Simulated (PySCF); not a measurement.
# Si₃H₈O: NMR shifts at several levels of theory, part 2 of 2

PySCF 2.14.0. Atoms count from 0.

### Step 9. NMR shieldings: KT3/pcSseg-2

The job: settings as JSON, then the geometry in Å.

```
{"job": {"kind": "nmr", "xc": "KT3", "basis": "pcSseg-2", "pop": false}, "charge": 0, "multiplicity": 1}
Si     2.470643     0.404932     0.105056
O      0.827537     0.191854     0.103269
Si    -0.451027    -0.871048     0.105487
Si    -2.407332     0.375309    -0.214068
H      2.950578     0.651380    -1.286829
H      3.155637    -0.807267     0.651053
H      2.801451     1.583733     0.955116
H     -0.288620    -1.885104    -0.985138
H     -0.502893    -1.609510     1.406958
H     -3.594871    -0.535838    -0.229055
H     -2.346688     1.108638    -1.515831
H     -2.574866     1.364671     0.894613
```

Method: GIAO KT3/pcSseg-2 NMR shielding, non-relativistic, gas phase.

Standard output:

```text
coarse grid: 10920 points
cycle   1  E = -956.4060736802  dE = -1.070e-02  |g| = 9.078e-01  |ddm| = 2.499e+00
cycle   2  E = -955.4678770345  dE =  9.382e-01  |g| = 2.229e+00  |ddm| = 2.696e+00
cycle   3  E = -956.5504369732  dE = -1.083e+00  |g| = 1.435e-01  |ddm| = 2.465e+00
cycle   4  E = -956.5556330249  dE = -5.196e-03  |g| = 6.241e-02  |ddm| = 2.284e-01
cycle   5  E = -956.5568938242  dE = -1.261e-03  |g| = 1.456e-02  |ddm| = 8.788e-02
cycle   6  E = -956.5569470619  dE = -5.324e-05  |g| = 3.225e-03  |ddm| = 1.746e-02
cycle   7  E = -956.5569494774  dE = -2.415e-06  |g| = 1.131e-03  |ddm| = 4.018e-03
final grid: 89968 points
cycle   8  E = -956.5990490687  dE = -2.089e-04  |g| = 2.196e-02  |ddm| = 2.715e-02
cycle   9  E = -956.5989501266  dE =  9.894e-05  |g| = 2.876e-02  |ddm| = 2.121e-02
cycle  10  E = -956.5990694767  dE = -1.194e-04  |g| = 1.065e-02  |ddm| = 1.970e-02
cycle  11  E = -956.5990900470  dE = -2.057e-05  |g| = 7.213e-04  |ddm| = 6.353e-03
cycle  12  E = -956.5990902232  dE = -1.762e-07  |g| = 1.155e-04  |ddm| = 9.804e-04
cycle  13  E = -956.5990902271  dE = -3.877e-09  |g| = 3.467e-05  |ddm| = 1.422e-04
cycle  14  E = -956.5990902275  dE = -3.572e-10  |g| = 4.657e-06  |ddm| = 4.191e-05
converged SCF energy = -956.5990902275

GIAO shielding tensors (ppm)
atom      isotropic    diamagn.    paramagn.     s11        s22        s33       span
  0 Si     397.470     879.149    -481.679    352.476    360.342    479.594    127.118
  1 O      323.740     398.848     -75.108    268.875    340.083    362.260     93.384
  2 Si     382.949     880.320    -497.371    306.431    366.027    476.390    169.959
  3 Si     464.476     882.109    -417.633    459.920    463.247    470.259     10.339
  4 H       26.347      28.703      -2.356     23.298     24.671     31.072      7.774
  5 H       26.360      28.390      -2.030     23.479     24.671     30.929      7.450
  6 H       26.386      28.691      -2.304     23.341     24.707     31.111      7.770
  7 H       25.842      29.491      -3.649     22.481     25.080     29.964      7.483
  8 H       25.846      29.391      -3.545     22.502     25.039     29.998      7.496
  9 H       28.098      28.435      -0.338     25.627     25.651     33.016      7.389
 10 H       27.880      29.477      -1.597     25.257     26.123     32.259      7.002
 11 H       27.866      29.395      -1.529     25.256     26.084     32.257      7.001
```

It took 48 s on 1 thread of Arm Neoverse V1, shared host; peak memory 0.88 GiB.

Key values: δ Si2 -24.7, Si0 -39.2, Si3 -106.2, O1 0.1, H7 5.51, H4 4.99 ppm (means over like atoms).

### Step 10. NMR shieldings: B97-D/pcSseg-2

Same as in step 9 but for these lines:

```diff
@@ -1,2 +1,2 @@
-{"job": {"kind": "nmr", "xc": "KT3", "basis": "pcSseg-2", "pop": false}, "charge": 0, "multiplicity": 1}
+{"job": {"kind": "nmr", "xc": "B97-D", "basis": "pcSseg-2", "pop": false}, "charge": 0, "multiplicity": 1}
 Si     2.470643     0.404932     0.105056
```

Level: GIAO B97-D/pcSseg-2 NMR shielding, non-relativistic, gas phase.

Standard output:

```text
coarse grid: 10920 points
cycle   1  E = -948.4393752717  dE = -2.520e-02  |g| = 9.134e-01  |ddm| = 2.522e+00
cycle   2  E = -947.5473910969  dE =  8.920e-01  |g| = 2.219e+00  |ddm| = 2.352e+00
cycle   3  E = -948.5792509077  dE = -1.032e+00  |g| = 1.570e-01  |ddm| = 2.136e+00
cycle   4  E = -948.5853110295  dE = -6.060e-03  |g| = 6.836e-02  |ddm| = 2.369e-01
cycle   5  E = -948.5867199126  dE = -1.409e-03  |g| = 1.352e-02  |ddm| = 8.878e-02
cycle   6  E = -948.5867662976  dE = -4.639e-05  |g| = 3.940e-03  |ddm| = 1.664e-02
cycle   7  E = -948.5867701114  dE = -3.814e-06  |g| = 1.070e-03  |ddm| = 4.450e-03
final grid: 89968 points
cycle   8  E = -948.5933354444  dE = -9.209e-05  |g| = 8.555e-03  |ddm| = 3.752e-02
cycle   9  E = -948.5933375690  dE = -2.125e-06  |g| = 3.938e-03  |ddm| = 4.478e-03
cycle  10  E = -948.5933384752  dE = -9.062e-07  |g| = 2.441e-03  |ddm| = 3.133e-03
cycle  11  E = -948.5933395121  dE = -1.037e-06  |g| = 3.627e-04  |ddm| = 1.330e-03
cycle  12  E = -948.5933395446  dE = -3.255e-08  |g| = 8.314e-05  |ddm| = 4.007e-04
cycle  13  E = -948.5933395461  dE = -1.462e-09  |g| = 1.322e-05  |ddm| = 8.210e-05
cycle  14  E = -948.5933395461  dE = -4.729e-11  |g| = 2.229e-06  |ddm| = 1.643e-05
converged SCF energy = -948.5933395461

GIAO shielding tensors (ppm)
atom      isotropic    diamagn.    paramagn.     s11        s22        s33       span
  0 Si     380.778     877.825    -497.047    336.399    344.047    461.887    125.487
  1 O      323.069     398.278     -75.210    268.774    338.852    361.579     92.805
  2 Si     365.412     878.856    -513.443    289.105    349.237    457.894    168.789
  3 Si     445.439     880.678    -435.238    440.975    443.560    451.783     10.808
  4 H       26.328      28.698      -2.370     23.281     24.670     31.032      7.751
  5 H       26.335      28.401      -2.066     23.449     24.673     30.883      7.433
  6 H       26.370      28.702      -2.332     23.327     24.708     31.076      7.750
  7 H       25.842      29.419      -3.577     22.494     25.086     29.944      7.450
  8 H       25.847      29.327      -3.480     22.517     25.046     29.978      7.461
  9 H       28.084      28.479      -0.395     25.653     25.680     32.919      7.266
 10 H       27.867      29.431      -1.563     25.289     26.156     32.157      6.869
 11 H       27.854      29.354      -1.500     25.288     26.117     32.156      6.868
```

Run time: 45 s. Hardware: 1 thread of Arm Neoverse V1, shared host; peak memory 0.84 GiB.

This run: δ Si2 -28.9, Si0 -44.2, Si3 -108.9, O1 2.1, H7 5.55, H4 5.05 ppm (means over like atoms).

### Step 11. NMR shieldings: B3LYP/pcSseg-2

Same as in step 10 but for these lines:

```diff
@@ -1,2 +1,2 @@
-{"job": {"kind": "nmr", "xc": "B97-D", "basis": "pcSseg-2", "pop": false}, "charge": 0, "multiplicity": 1}
+{"job": {"kind": "nmr", "xc": "B3LYP", "basis": "pcSseg-2", "pop": false}, "charge": 0, "multiplicity": 1}
 Si     2.470643     0.404932     0.105056
```

Method: GIAO B3LYP/pcSseg-2 NMR shielding, non-relativistic, gas phase.

Standard output:

```text
coarse grid: 10920 points
cycle   1  E = -948.6109434821  dE = -7.640e-02  |g| = 8.453e-01  |ddm| = 2.476e+00
cycle   2  E = -948.2207982674  dE =  3.901e-01  |g| = 1.632e+00  |ddm| = 1.390e+00
cycle   3  E = -948.7282532483  dE = -5.075e-01  |g| = 1.080e-01  |ddm| = 1.126e+00
cycle   4  E = -948.7306864619  dE = -2.433e-03  |g| = 3.165e-02  |ddm| = 1.116e-01
cycle   5  E = -948.7308997040  dE = -2.132e-04  |g| = 4.525e-03  |ddm| = 3.332e-02
cycle   6  E = -948.7309046880  dE = -4.984e-06  |g| = 1.282e-03  |ddm| = 5.366e-03
final grid: 89968 points
cycle   7  E = -948.7377854241  dE = -1.530e-05  |g| = 2.302e-03  |ddm| = 1.564e-02
cycle   8  E = -948.7377852570  dE =  1.671e-07  |g| = 2.324e-03  |ddm| = 2.891e-03
cycle   9  E = -948.7377860367  dE = -7.797e-07  |g| = 7.790e-04  |ddm| = 1.506e-03
cycle  10  E = -948.7377861410  dE = -1.043e-07  |g| = 9.801e-05  |ddm| = 4.376e-04
cycle  11  E = -948.7377861428  dE = -1.782e-09  |g| = 2.468e-05  |ddm| = 8.922e-05
cycle  12  E = -948.7377861429  dE = -1.080e-10  |g| = 3.262e-06  |ddm| = 2.281e-05
converged SCF energy = -948.7377861429

GIAO shielding tensors (ppm)
atom      isotropic    diamagn.    paramagn.     s11        s22        s33       span
  0 Si     370.275     876.468    -506.193    326.039    334.007    450.781    124.743
  1 O      324.003     398.593     -74.590    272.156    337.787    362.067     89.911
  2 Si     354.089     877.418    -523.329    277.584    338.519    446.163    168.579
  3 Si     434.838     879.285    -444.447    430.110    432.777    441.626     11.516
  4 H       26.393      28.524      -2.131     23.343     24.733     31.105      7.762
  5 H       26.400      28.254      -1.854     23.494     24.768     30.938      7.444
  6 H       26.425      28.538      -2.114     23.372     24.749     31.153      7.781
  7 H       25.943      29.225      -3.282     22.613     25.161     30.055      7.441
  8 H       25.947      29.143      -3.196     22.632     25.117     30.093      7.461
  9 H       28.082      28.378      -0.296     25.604     25.627     33.014      7.410
 10 H       27.855      29.231      -1.376     25.216     26.112     32.237      7.021
 11 H       27.841      29.160      -1.319     25.215     26.072     32.236      7.021
```

Wall time 44 s (1 thread of Arm Neoverse V1, shared host); peak memory 1 GiB.

This run: δ Si2 -29.5, Si0 -45.7, Si3 -110.2, O1 1.8, H7 5.44, H4 4.98 ppm (means over like atoms).

### Step 12. Run by run: NMR shifts

Shifts (ppm), means over like atoms, with basis size and wall time:

```tsv
run	H7	H4	H9	Si2	Si0	Si3	O1	functions	time
HF/pcSseg-2	4.87	4.53	3.36	-32.3	-46.3	-94.8	-15.8	277	32 s
LDA/pcSseg-2	6.08	5.52	3.70	-20.1	-34.4	-125.1	7.9	277	36 s
PBE/pcSseg-2	5.81	5.27	3.57	-25.0	-39.2	-116.4	5.1	277	42 s
BLYP/pcSseg-2	5.64	5.15	3.50	-30.3	-47.6	-114.8	8.5	277	48 s
BP86/pcSseg-2	5.78	5.24	3.57	-25.1	-39.8	-114.8	3.7	277	41 s
OPBE/pcSseg-2	5.71	5.17	3.54	-22.3	-33.7	-108.7	0.6	277	47 s
KT2/pcSseg-2	5.78	5.21	3.52	-20.9	-35.1	-112.8	-1.0	277	42 s
KT3/pcSseg-2	5.51	4.99	3.41	-24.7	-39.2	-106.2	0.1	277	48 s
B97-D/pcSseg-2	5.55	5.05	3.46	-28.9	-44.2	-108.9	2.1	277	45 s
B3LYP/pcSseg-2	5.44	4.98	3.46	-29.5	-45.7	-110.2	1.8	277	44 s
```

### Step 13. Summary of results

This closing draws on all 2 parts.

```
                                                            quantity                    value
1H shifts against TMS (HF/pcSseg-2, means over atoms taken as alike)     4.87, 4.53, 3.36 ppm
                               29Si shifts against TMS (HF/pcSseg-2)  -32.3, -46.3, -94.8 ppm
                                17O shifts against H2O (HF/pcSseg-2)                -15.8 ppm
                                           range of the shift of Si3      -125.1 to -94.8 ppm
```

In words: Single values in the summary come from the first run of each kind that ended normally (HF/pcSseg-2), which need not be the best level. At HF/pcSseg-2: Shielding is most anisotropic at Si2 (span 132 ppm, paramagnetic term -459 ppm). In ppm, Si3 moves most: its shift spreads over 30.4 ppm, from -125.1 (LDA/pcSseg-2) to -94.8 (HF/pcSseg-2).
